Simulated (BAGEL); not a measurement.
# doublet [AlHSeF2]+: levels of theory compared

Wanted: a comparison of 4 runs (UHF/STO-3G, ROHF/6-31G*, UHF/6-31G*, ROHF/aug-cc-pVDZ) of doublet [AlHSeF2]+. 

The results are computed with BAGEL 1.2.2.

3 further runs of the same task are left out: 2 that didn't finish, 1 set aside as unsound or not needed.

## Step 1: The structure to begin with

[AlHSeF2]+: 5 atoms, total charge +1, spin state doublet. As SMILES of the parent species, `[F][Al]([F])[SeH]`. The coordinates come from a PBE0-D4/def2-TZVP relaxation. That shape belongs to the parent species and isn't relaxed for this state.

Bond lengths: F1–Al2 1.637 Å, Al2–F3 1.638 Å, Al2–Se4 2.285 Å, Se4–H5 1.470 Å. Angles: F1–Al2–F3 119.2°, F1–Al2–Se4 119.5°, F3–Al2–Se4 121.3°, Al2–Se4–H5 89.9°.

## Step 2: A single-point energy at UHF/STO-3G (density fitting with qzvpp-jkfit) (run 1)

input.json reads:

```json
{ "bagel" : [

{
  "title" : "molecule",
  "basis" : "sto-3g",
  "df_basis" : "qzvpp-jkfit",
  "angstrom" : true,
  "geometry" : [
    { "atom" : "F", "xyz" : [       0.820000,      -0.356200,       2.013500 ] },
    { "atom" : "Al", "xyz" : [       0.406700,      -0.281200,       0.431800 ] },
    { "atom" : "F", "xyz" : [       1.229200,      -1.192000,      -0.652600 ] },
    { "atom" : "Se", "xyz" : [      -1.302500,       1.088600,      -0.219800 ] },
    { "atom" : "H", "xyz" : [      -1.103600,       0.667100,      -1.614300 ] }
  ]
},

{ "title" : "uhf", "charge" : 1, "nopen" : 1 },

{ "title" : "print", "file" : "orbitals.molden", "orbitals" : true }

]}
```

Started as:

```bash
$ BAGEL_NUM_THREADS=1 BAGEL input.json > input.out
```

Output:

```text
* using 1 threads per process

  ===============================================================
  ===============================================================

  *** Geometry ***

  { "atom" : "F", "xyz" : [      1.549575,     -0.673120,      3.804964 ] },
  { "atom" : "Al", "xyz" : [      0.768552,     -0.531391,      0.815984 ] },
  { "atom" : "F", "xyz" : [      2.322851,     -2.252554,     -1.233235 ] },
  { "atom" : "Se", "xyz" : [     -2.461368,      2.057156,     -0.415362 ] },
  { "atom" : "H", "xyz" : [     -2.085502,      1.260636,     -3.050585 ] },

  Number of auxiliary basis functions:      566

  Since a DF basis is specified, we compute 2- and 3-index integrals:
    o Being stored without compression. Storage requirement is 0.007 GB

  Number of basis functions:       38
  Number of electrons      :       66

    * METHOD: MOLECULE                             0.17

  *** Open-shell HF ***

  === Nuclear Repulsion ===
   305.3126108622

      * DIIS with orbital gradients will be used.

  === UHF iteration (sto-3g) ===
      0      -2808.97441666          0.03085623           0.06
      1      -2809.11675213          0.00883216           0.06
      2      -2809.12613721          0.00249736           0.09
      3      -2809.12704281          0.00062756           0.12
      4      -2809.12721887          0.00013447           0.12
      5      -2809.12724218          0.00001736           0.12
      6      -2809.12724607          0.00000413           0.12
      7      -2809.12724773          0.00000131           0.12
      8      -2809.12724832          0.00000069           0.13
      9      -2809.12724864          0.00000024           0.12
     10      -2809.12724868          0.00000010           0.12
     11      -2809.12724868          0.00000003           0.12
     12      -2809.12724868          0.00000001           0.11
     13      -2809.12724868          0.00000001           0.07
    * SCF iteration converged.

    * S^2 (UHF) is 0.7557

    * Permanent dipole moment:
           (    0.650347,    -0.403810,     0.906921) a.u.

    * METHOD: UHF                                  1.59

    * METHOD: PRINT                                0.00

  ===============================================================
```

Run time: 2 s. Hardware: 1 thread of Intel Xeon 6975P-C (Granite Rapids), shared host; peak memory 0.093 GiB.

## Step 3: The energy at ROHF/6-31G(d) (density fitting with qzvpp-jkfit, spherical functions) (run 2)

hf.json reads:

```json
{ "bagel" : [

{
  "title" : "molecule",
  "basis" : "6-31gs.json",
  "df_basis" : "qzvpp-jkfit",
  "angstrom" : true,
  "geometry" : [
    { "atom" : "F", "xyz" : [       0.820000,      -0.356200,       2.013500 ] },
    { "atom" : "Al", "xyz" : [       0.406700,      -0.281200,       0.431800 ] },
    { "atom" : "F", "xyz" : [       1.229200,      -1.192000,      -0.652600 ] },
    { "atom" : "Se", "xyz" : [      -1.302500,       1.088600,      -0.219800 ] },
    { "atom" : "H", "xyz" : [      -1.103600,       0.667100,      -1.614300 ] }
  ]
},

{ "title" : "rohf", "charge" : 1, "nopen" : 1 },

{ "title" : "print", "file" : "orbitals.molden", "orbitals" : true }

]}
```

The basis set 6-31G* is read from a file made from the Basis Set Exchange's data (not shown).

Started as:

```bash
$ BAGEL_NUM_THREADS=1 BAGEL hf.json > hf.out
```

Output:

```text
* using 1 threads per process

  ===============================================================
  ===============================================================

  *** Geometry ***

  { "atom" : "F", "xyz" : [      1.549575,     -0.673120,      3.804964 ] },
  { "atom" : "Al", "xyz" : [      0.768552,     -0.531391,      0.815984 ] },
  { "atom" : "F", "xyz" : [      2.322851,     -2.252554,     -1.233235 ] },
  { "atom" : "Se", "xyz" : [     -2.461368,      2.057156,     -0.415362 ] },
  { "atom" : "H", "xyz" : [     -2.085502,      1.260636,     -3.050585 ] },

  Number of auxiliary basis functions:      566

  Since a DF basis is specified, we compute 2- and 3-index integrals:
    o Being stored without compression. Storage requirement is 0.029 GB

  Number of basis functions:       80
  Number of electrons      :       66

    * METHOD: MOLECULE                             0.37

  *** Open-shell HF ***

  === Nuclear Repulsion ===
   305.3126108622

      * DIIS with orbital gradients will be used.

  === ROHF iteration (6-31gs.json) ===
      0      -2840.46944329          0.04598494           0.32
      1      -2840.64394965          0.03140355           0.28
      2      -2840.70937772          0.02000699           0.28
      3      -2840.75514418          0.00067825           0.28
      4      -2840.75529105          0.00011576           0.28
      5      -2840.75529587          0.00002912           0.29
      6      -2840.75529615          0.00000999           0.29
      7      -2840.75529615          0.00000225           0.30
      8      -2840.75529615          0.00000050           0.28
      9      -2840.75529615          0.00000022           0.19
     10      -2840.75529615          0.00000008           0.18
     11      -2840.75529615          0.00000002           0.18
     12      -2840.75529615          0.00000001           0.24
     13      -2840.75529615          0.00000001           0.24
     14      -2840.75529615          0.00000001           0.25
    * SCF iteration converged.

    * S^2 (ROHF) is 0.7500

    * Permanent dipole moment:
           (    1.443045,    -1.074158,     1.012571) a.u.

    * METHOD: ROHF                                 4.12

    * METHOD: PRINT                                0.01

  ===============================================================
```

It took 4.8 s on 1 thread of Intel Xeon 6975P-C (Granite Rapids), shared host; peak memory 0.15 GiB.

## Step 4: The energy at UHF/6-31G(d) (density fitting with qzvpp-jkfit, spherical functions) (run 3)

calc.json reads:

```json
{ "bagel": [

{
  "title": "molecule",
  "basis": "6-31gs.json",
  "df_basis": "qzvpp-jkfit",
  "angstrom": "true",
  "geometry": [
    { "atom": "F", "xyz": [       0.820000,      -0.356200,       2.013500 ] },
    { "atom": "Al", "xyz": [       0.406700,      -0.281200,       0.431800 ] },
    { "atom": "F", "xyz": [       1.229200,      -1.192000,      -0.652600 ] },
    { "atom": "Se", "xyz": [      -1.302500,       1.088600,      -0.219800 ] },
    { "atom": "H", "xyz": [      -1.103600,       0.667100,      -1.614300 ] }
  ]
},

{
  "title": "uhf",
  "charge": 1,
  "nopen": 1
},

{
  "title": "print",
  "file": "orbitals.molden",
  "orbitals": "true"
}

]}
```

The basis set 6-31G* is read from a file made from the Basis Set Exchange's data (not shown).

Started as:

```bash
$ BAGEL_NUM_THREADS=1 BAGEL calc.json > calc.out
```

Output:

```text
* using 1 threads per process

  ===============================================================
  ===============================================================

  *** Geometry ***

  { "atom" : "F", "xyz" : [      1.549575,     -0.673120,      3.804964 ] },
  { "atom" : "Al", "xyz" : [      0.768552,     -0.531391,      0.815984 ] },
  { "atom" : "F", "xyz" : [      2.322851,     -2.252554,     -1.233235 ] },
  { "atom" : "Se", "xyz" : [     -2.461368,      2.057156,     -0.415362 ] },
  { "atom" : "H", "xyz" : [     -2.085502,      1.260636,     -3.050585 ] },

  Number of auxiliary basis functions:      566

  Since a DF basis is specified, we compute 2- and 3-index integrals:
    o Being stored without compression. Storage requirement is 0.029 GB

  Number of basis functions:       80
  Number of electrons      :       66

    * METHOD: MOLECULE                             0.25

  *** Open-shell HF ***

  === Nuclear Repulsion ===
   305.3126108622

      * DIIS with orbital gradients will be used.

  === UHF iteration (6-31gs.json) ===
      0      -2840.46944329          0.04598494           0.23
      1      -2840.64725633          0.03140343           0.26
      2      -2840.71324893          0.02000570           0.28
      3      -2840.75908699          0.00068047           0.29
      4      -2840.75929561          0.00011583           0.28
      5      -2840.75931014          0.00003014           0.29
      6      -2840.75931359          0.00001049           0.28
      7      -2840.75931492          0.00000325           0.29
      8      -2840.75931547          0.00000145           0.28
      9      -2840.75931579          0.00000075           0.29
     10      -2840.75931593          0.00000037           0.28
     11      -2840.75931596          0.00000017           0.29
     12      -2840.75931597          0.00000008           0.28
     13      -2840.75931597          0.00000003           0.28
     14      -2840.75931597          0.00000001           0.22
     15      -2840.75931597          0.00000001           0.19
    * SCF iteration converged.

    * S^2 (UHF) is 0.7596

    * Permanent dipole moment:
           (    1.442796,    -1.074340,     1.010334) a.u.

    * METHOD: UHF                                  4.58

    * METHOD: PRINT                                0.01

  ===============================================================
```

Run time: 5.1 s. Hardware: 1 thread of Intel Xeon 6975P-C (Granite Rapids), shared host; peak memory 0.15 GiB.

## Step 5: A single-point energy at ROHF/aug-cc-pVDZ (density fitting with qzvpp-jkfit) (run 4)

calc.json reads:

```json
{ "bagel": [

{
  "title": "molecule",
  "basis": "aug-cc-pvdz.json",
  "df_basis": "qzvpp-jkfit",
  "angstrom": true,
  "geometry": [
    { "atom": "F", "xyz": [    0.820000,   -0.356200,    2.013500 ] },
    { "atom": "Al", "xyz": [    0.406700,   -0.281200,    0.431800 ] },
    { "atom": "F", "xyz": [    1.229200,   -1.192000,   -0.652600 ] },
    { "atom": "Se", "xyz": [   -1.302500,    1.088600,   -0.219800 ] },
    { "atom": "H", "xyz": [   -1.103600,    0.667100,   -1.614300 ] }
  ]
},
{ "title": "rohf", "charge": 1, "nopen": 1 },
{ "title": "print", "file": "orbitals.molden", "orbitals": true }

]}
```

The basis set aug-cc-pVDZ is read from a file made from the Basis Set Exchange's data (not shown).

Started as:

```bash
$ BAGEL_NUM_THREADS=1 BAGEL calc.json > calc.out
```

Output:

```text
* using 1 threads per process

  ===============================================================
  ===============================================================

  *** Geometry ***

  { "atom" : "F", "xyz" : [      1.549575,     -0.673120,      3.804964 ] },
  { "atom" : "Al", "xyz" : [      0.768552,     -0.531391,      0.815984 ] },
  { "atom" : "F", "xyz" : [      2.322851,     -2.252554,     -1.233235 ] },
  { "atom" : "Se", "xyz" : [     -2.461368,      2.057156,     -0.415362 ] },
  { "atom" : "H", "xyz" : [     -2.085502,      1.260636,     -3.050585 ] },

  Number of auxiliary basis functions:      566

  Since a DF basis is specified, we compute 2- and 3-index integrals:
    o Being stored without compression. Storage requirement is 0.063 GB

  Number of basis functions:      118
  Number of electrons      :       66

    * METHOD: MOLECULE                             0.51

  *** Open-shell HF ***

  === Nuclear Repulsion ===
   305.3126108622

      * DIIS with orbital gradients will be used.

  === ROHF iteration (aug-cc-pvdz.json) ===
      0      -2840.65631485          0.03644637           0.36
      1      -2840.87692022          0.02905400           0.37
      2      -2840.98968926          0.01672088           0.46
      3      -2841.07635171          0.00143458           0.48
      4      -2841.07692221          0.00019896           0.47
      5      -2841.07693808          0.00005774           0.47
      6      -2841.07693932          0.00001369           0.48
      7      -2841.07693950          0.00000375           0.46
      8      -2841.07693951          0.00000173           0.36
      9      -2841.07693951          0.00000055           0.28
     10      -2841.07693951          0.00000015           0.48
     11      -2841.07693951          0.00000005           0.48
     12      -2841.07693951          0.00000002           0.49
     13      -2841.07693951          0.00000001           0.49
     14      -2841.07693951          0.00000001           0.49
    * SCF iteration converged.

    * S^2 (ROHF) is 0.7500

    * Permanent dipole moment:
           (    1.508696,    -1.130027,     1.019215) a.u.

    * METHOD: ROHF                                 6.97

    * METHOD: PRINT                                0.02

  ===============================================================
```

It took 7.8 s on 1 thread of Intel Xeon 6975P-C (Granite Rapids), shared host; peak memory 0.22 GiB.

## Step 6: Overview of the runs

```tsv
run	level	energy (Eh)	⟨S²⟩	wall time
1	UHF/STO-3G (density fitting with qzvpp-jkfit)	-2809.127249	0.756	2 s
2	ROHF/6-31G* (density fitting with qzvpp-jkfit, spherical functions)	-2840.755296	0.750	4.8 s
3	UHF/6-31G* (density fitting with qzvpp-jkfit, spherical functions)	-2840.759316	0.760	5.1 s
4	ROHF/aug-cc-pVDZ (density fitting with qzvpp-jkfit)	-2841.076940	0.750	7.8 s
```

## Step 7: Outcome

| quantity | value |
| --- | --- |
| run 4: total energy | -2841.07694 Eh |
| run 4: ⟨S²⟩ | 0.750 |

In words: In run 1 the basis is minimal, so the values are rough. All runs together took 20 s, the longest 7.8 s.
